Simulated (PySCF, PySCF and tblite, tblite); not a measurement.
# C6H6N2O2: telling isomers apart by computed NMR

Aim: see whether computed shieldings tell isomers of C6H6N2O2 apart.

Programs: PySCF 2.14.0 with density-fitted response routines of our own, and tblite 0.8.0. All values are computed, except where a source is named. Atoms count from 0 throughout.

## 1. The starting structure

16 atoms, charge 0, multiplicity 1; geometry from: MMFF94s geometry. This is the first candidate.

Bonds of the start (Å): C0–C1 1.52, C0–H10 1.09, C0–H11 1.09, C0–H12 1.08, C1–O2 1.20, C1–O3 1.38, C4–C5 1.39, C4–N9 1.35, C5–C6 1.38, C5–H13 1.09, C6–C7 1.38, C6–H14 1.09, C7–H15 1.09, C7–N8 1.36, N8–N9 1.35, O3–C4 1.39.

## 2. GFN2-xTB relaxation, isomer A, conformer 1

What the job is given:

```
{"job": {"xc": "GFN2-xTB", "basis": "xTB", "kind": "relax"}, "charge": 0, "multiplicity": 1}
C      3.202300     0.195700    -0.068800
C      1.729500     0.302300    -0.412500
O      1.301400     0.941700    -1.338900
O      1.013500    -0.412500     0.524900
C     -0.342700    -0.467600     0.225500
C     -1.159200     0.634700     0.420900
C     -2.510100     0.497700     0.162400
C     -2.962700    -0.735400    -0.250800
N     -2.149100    -1.807600    -0.413200
N     -0.825400    -1.669500    -0.159000
H      3.494900    -0.852700    -0.041200
H      3.382900     0.679000     0.894500
H      3.772800     0.706700    -0.831300
H     -0.740500     1.578400     0.759600
H     -3.197500     1.335200     0.292800
H     -4.017800    -0.917100    -0.464400
```

Started as:

```console
$ OMP_NUM_THREADS=1 python ens_run.py task.json out
```

The driver reads the study from task.json and runs its stages one after another.

Standard output:

```text
step      E/eV     max force
  0    -812.06421    2.624
  1    -812.26526    0.950
  2    -812.29505    0.519
  3    -812.30945    0.401
  4    -812.31472    0.481
  5    -812.32064    0.182
  6    -812.32510    0.140
  7    -812.32663    0.093
  8    -812.32753    0.056
  9    -812.32790    0.052
 10    -812.32820    0.048
 11    -812.32859    0.050
 12    -812.32909    0.053
 13    -812.32963    0.057
 14    -812.33022    0.055
 15    -812.33091    0.071
 16    -812.33168    0.078
 17    -812.33236    0.077
 18    -812.33293    0.080
 19    -812.33355    0.088
 20    -812.33447    0.101
 21    -812.33568    0.122
 22    -812.33689    0.085
 23    -812.33799    0.092
 24    -812.33921    0.112
 25    -812.34078    0.130
 26    -812.34271    0.150
 27    -812.34451    0.111
 28    -812.34589    0.127
 29    -812.34698    0.137
 30    -812.34812    0.200
 31    -812.34997    0.138
 32    -812.35285    0.251
 33    -812.35491    0.112
 34    -812.35642    0.107
 35    -812.35744    0.065
 36    -812.35786    0.074
 37    -812.35840    0.068
 38    -812.35879    0.053
 39    -812.35913    0.038
 40    -812.35913    0.038
 41    -812.35925    0.029
 42    -812.35942    0.052
 43    -812.35945    0.039
 44    -812.35949    0.027
 45    -812.35963    0.029
 46    -812.35968    0.031
 47    -812.35979    0.028
 48    -812.35986    0.031
 49    -812.35996    0.031
 50    -812.36006    0.028
 51    -812.36014    0.021
 52    -812.36019    0.014
 53    -812.36024    0.019
 54    -812.36030    0.026
 55    -812.36039    0.027
 56    -812.36047    0.026
 57    -812.36053    0.019
 58    -812.36059    0.019
 59    -812.36065    0.021
 60    -812.36071    0.019
 61    -812.36077    0.019
 62    -812.36083    0.020
 63    -812.36089    0.026
 64    -812.36095    0.022
 65    -812.36099    0.016
 66    -812.36102    0.012
 67    -812.36104    0.012
 68    -812.36106    0.014
 69    -812.36109    0.012
 70    -812.36112    0.012
 71    -812.36115    0.015
 72    -812.36119    0.019
 73    -812.36125    0.026
 74    -812.36133    0.023
 75    -812.36140    0.024
 76    -812.36146    0.021
 77    -812.36151    0.019
 78    -812.36155    0.017
 79    -812.36159    0.016
 80    -812.36163    0.017
 81    -812.36168    0.017
 82    -812.36172    0.015
 83    -812.36177    0.017
 84    -812.36182    0.020
 85    -812.36186    0.020
 86    -812.36191    0.024
 87    -812.36196    0.022
 88    -812.36200    0.016
 89    -812.36205    0.017
 90    -812.36208    0.015
 91    -812.36210    0.009
 92    -812.36211    0.008
 93    -812.36212    0.009
 94    -812.36214    0.008
 95    -812.36214    0.008
 96    -812.36215    0.005
 97    -812.36215    0.005
 98    -812.36215    0.005
 99    -812.36216    0.005
100    -812.36216    0.006
101    -812.36216    0.004
102    -812.36216    0.005
103    -812.36217    0.006
104    -812.36217    0.009
105    -812.36219    0.013
106    -812.36221    0.014
107    -812.36223    0.013
108    -812.36227    0.016
109    -812.36231    0.018
110    -812.36236    0.019
111    -812.36241    0.015
112    -812.36245    0.019
113    -812.36248    0.014
114    -812.36250    0.011
115    -812.36252    0.016
116    -812.36253    0.008
117    -812.36254    0.005
118    -812.36255    0.005
119    -812.36255    0.005
120    -812.36255    0.005
121    -812.36256    0.006
122    -812.36257    0.007
123    -812.36258    0.010
124    -812.36260    0.012
125    -812.36261    0.010
126    -812.36263    0.008
127    -812.36264    0.010
128    -812.36266    0.008
129    -812.36266    0.009
130    -812.36267    0.011
131    -812.36269    0.012
132    -812.36272    0.021
133    -812.36272    0.034
134    -812.36281    0.017
135    -812.36288    0.017
136    -812.36239    0.132
137    -812.36302    0.026
138    -812.36308    0.022
139    -812.34489    0.636
140    -812.36314    0.020
141    -812.36319    0.017
142    -812.36336    0.028
143    -812.36339    0.012
144    -812.36343    0.011
145    -812.36346    0.015
146    -812.36348    0.012
147    -812.36349    0.013
148    -812.36351    0.013
149    -812.36352    0.012
150    -812.36355    0.011
151    -812.36358    0.012
152    -812.36361    0.013
153    -812.36363    0.016
154    -812.36363    0.022
155    -812.36367    0.017
156    -812.36369    0.011
157    -812.36371    0.013
158    -812.36373    0.010
159    -812.36375    0.013
160    -812.36378    0.008
161    -812.36378    0.025
162    -812.36380    0.008
163    -812.36381    0.008
164    -812.36383    0.012
165    -812.36384    0.008
166    -812.36385    0.007
167    -812.36386    0.007
168    -812.36387    0.007
169    -812.36388    0.015
170    -812.36389    0.005
171    -812.36389    0.004
```

The energy fell by 0.300 eV, and the atoms moved 0.36 Å (root mean square).

## 3. Shieldings, isomer A, conformer 1: PBE0/pcSseg-1

What the job is given:

```
{"job": {"xc": "PBE0", "basis": "pcSseg-1", "kind": "nmr", "pop": true}, "charge": 0, "multiplicity": 1}
C      3.212312     0.165452    -0.038293
C      1.768938     0.450939    -0.331347
O      1.348532     1.365105    -0.981917
O      0.992801    -0.501556     0.237818
C     -0.372148    -0.493675     0.114155
C     -1.144923     0.673825     0.138793
C     -2.509571     0.500079     0.039052
C     -2.983207    -0.807458    -0.064807
N     -2.182513    -1.854323    -0.061066
N     -0.899217    -1.702130     0.023164
H      3.492636    -0.769368    -0.518646
H      3.352141     0.047456     1.033171
H      3.829770     0.974143    -0.416310
H     -0.692129     1.647793     0.226903
H     -3.184162     1.342500     0.047864
H     -4.036860    -1.029838    -0.147981
```

Standard output:

```text
coarse grid: 14536 points
cycle   1  E = -491.3225903921  dE =  2.082e+00  |g| = 9.191e-01  |ddm| = 3.929e+00
cycle   2  E = -490.9823100582  dE =  3.403e-01  |g| = 1.635e+00  |ddm| = 1.708e+00
cycle   3  E = -491.4676495778  dE = -4.853e-01  |g| = 2.888e-01  |ddm| = 1.236e+00
cycle   4  E = -491.4821041549  dE = -1.445e-02  |g| = 9.842e-02  |ddm| = 2.611e-01
cycle   5  E = -491.4836233750  dE = -1.519e-03  |g| = 2.413e-02  |ddm| = 6.573e-02
cycle   6  E = -491.4837322137  dE = -1.088e-04  |g| = 8.794e-03  |ddm| = 2.219e-02
cycle   7  E = -491.4837497297  dE = -1.752e-05  |g| = 3.473e-03  |ddm| = 1.149e-02
cycle   8  E = -491.4837525051  dE = -2.775e-06  |g| = 7.720e-04  |ddm| = 3.439e-03
final grid: 143880 points
cycle   9  E = -491.5610049723  dE = -2.835e-05  |g| = 1.335e-02  |ddm| = 4.214e-02
cycle  10  E = -491.5609579228  dE =  4.705e-05  |g| = 2.090e-02  |ddm| = 2.332e-02
cycle  11  E = -491.5610376525  dE = -7.973e-05  |g| = 2.293e-03  |ddm| = 1.433e-02
cycle  12  E = -491.5610386826  dE = -1.030e-06  |g| = 5.933e-04  |ddm| = 1.961e-03
cycle  13  E = -491.5610387488  dE = -6.621e-08  |g| = 1.456e-04  |ddm| = 5.857e-04
cycle  14  E = -491.5610387530  dE = -4.104e-09  |g| = 5.281e-05  |ddm| = 1.577e-04
cycle  15  E = -491.5610387535  dE = -5.452e-10  |g| = 2.288e-05  |ddm| = 5.840e-05
converged SCF energy = -491.5610387535

GIAO shielding tensors (ppm)
atom      isotropic    diamagn.    paramagn.     s11        s22        s33       span
  0 C      162.702     248.986     -86.284    140.401    154.875    192.831     52.430
  1 C       11.836     249.796    -237.960   -101.463     67.706     69.265    170.728
  2 O     -114.314     404.850    -519.164   -409.317   -225.909    292.282    701.599
  3 O       74.097     405.590    -331.493    -66.765    100.400    188.656    255.421
  4 C       19.258     248.281    -229.023   -100.822     52.650    105.946    206.768
  5 C       61.614     257.972    -196.358    -36.909     43.231    178.521    215.431
  6 C       55.551     257.056    -201.505    -62.095     47.859    180.889    242.984
  7 C       32.967     250.466    -217.499    -93.417     40.550    151.768    245.185
  8 N     -199.785     321.923    -521.708   -646.750   -195.094    242.488    889.238
  9 N     -169.063     324.408    -493.471   -575.795   -152.570    221.177    796.973
 10 H       28.937      27.736       1.201     25.150     27.835     33.825      8.674
 11 H       29.171      28.510       0.661     25.844     28.092     33.577      7.734
 12 H       29.595      26.666       2.930     25.487     28.102     35.198      9.711
 13 H       23.832      34.552     -10.720     18.984     22.344     30.167     11.183
 14 H       24.191      30.791      -6.600     21.274     22.865     28.435      7.161
 15 H       22.270      27.840      -5.570     19.680     20.066     27.065      7.385
```

It took 28 s on 1 thread of AMD EPYC 7B13, shared host.

In short: HOMO -6.89 eV, LUMO -1.56 eV; dipole 3.08 D.

## 4. Boltzmann average, isomer A: properties at PBE0/pcSseg-1

What the job is given:

```
{"job": {"study": "conf", "smiles": "CC(=O)Oc1cccnn1", "search": {"seed": 4261, "n_embed": 90, "ff_keep": 18, "window": 2.5, "nmax": 6, "temps": [250, 298.15, 350], "t_ref": 298.15, "order": 0.002}, "level": {"nmr": {"xc": "PBE0", "basis": "pcSseg-1"}}, "kind": "conf"}, "charge": 0, "multiplicity": 1}
C      3.212312     0.165452    -0.038293
C      1.768938     0.450939    -0.331347
O      1.348532     1.365105    -0.981917
O      0.992801    -0.501556     0.237818
C     -0.372148    -0.493675     0.114155
C     -1.144923     0.673825     0.138793
C     -2.509571     0.500079     0.039052
C     -2.983207    -0.807458    -0.064807
N     -2.182513    -1.854323    -0.061066
N     -0.899217    -1.702130     0.023164
H      3.492636    -0.769368    -0.518646
H      3.352141     0.047456     1.033171
H      3.829770     0.974143    -0.416310
H     -0.692129     1.647793     0.226903
H     -3.184162     1.342500     0.047864
H     -4.036860    -1.029838    -0.147981
```

Standard output:

```text
conformer  sym    E(xTB)   E(DFT)   G(298.15 K)  weight  dipole/D
    1     C1      0.000    0.000    0.000   1.0000    3.079

mean shielding (ppm) by class
class atoms           250 K   298.15 K      350 K
  0 C  0            162.702    162.702    162.702
  1 C  1             11.836     11.836     11.836
  2 O  2           -114.314   -114.314   -114.314
  3 O  3             74.097     74.097     74.097
  4 C  4             19.258     19.258     19.258
  5 C  5             61.614     61.614     61.614
  6 C  6             55.551     55.551     55.551
  7 C  7             32.967     32.967     32.967
  8 N  8           -199.785   -199.785   -199.785
  9 N  9           -169.063   -169.063   -169.063
 10 H  10,11,12      29.234     29.234     29.234
 11 H  13            23.832     23.832     23.832
 12 H  14            24.191     24.191     24.191
 13 H  15             22.27      22.27      22.27
```

The search (ETKDG and KDG, MMFF94s, GFN2-xTB) embedded 90 structures, kept 1 distinct ones after the force field and 1 after xTB; 1 was carried on (window 2.5 kcal/mol at the search's own energies). Energies: PBE0/pcSseg-1 with D3(BJ).

The conformers at 298 K:

```tsv
no.	group	mirror pair	ΔE xTB	ΔE DFT	ΔG	weight (%)	μ (D)	O2–C1–O3–C4 (°)	C1–O3–C4–N9 (°)	A, B, C (GHz)
1	C1	yes	0.00	0.00	0.00	100.0	3.08	0	144	3.87, 0.85, 0.73
```

Energies in kcal/mol. ΔG holds xTB vibrations and rotation, symmetry numbers and mirror pairs.

Shifts against references run at the same level (13C TMS 186.9, 1H TMS 31.72, 17O H2O 336.1, 15N NH3 267.7 ppm of shielding), by class of atoms, at 298 K:

```tsv
atoms	environment	average
C1	ester carbonyl carbon	175.1
C4	aromatic carbon bearing oxygen	167.7
C7	aromatic CH next to a ring nitrogen	154.0
C6	aromatic CH	131.4
C5	aromatic CH	125.3
C0	methyl carbon α to a carbonyl	24.2
H15	hydrogen on an aromatic CH next to a ring nitrogen	9.45
H13	hydrogen on an aromatic CH	7.88
H14	hydrogen on an aromatic CH	7.53
H10, H11, H12	hydrogen on a methyl carbon α to a carbonyl	2.48
O2	ester carbonyl oxygen	450.4
O3	ester alkoxy oxygen	262.0
N8	pyridine-type ring nitrogen	467.5
N9	pyridine-type ring nitrogen	436.8
```

Effective distances for nuclear Overhauser effects, ⟨r⁻⁶⟩^(−1/6) over all pairs of two classes (Å): H13···H14 2.52; H14···H15 2.53.

[end of part 1 of 3]
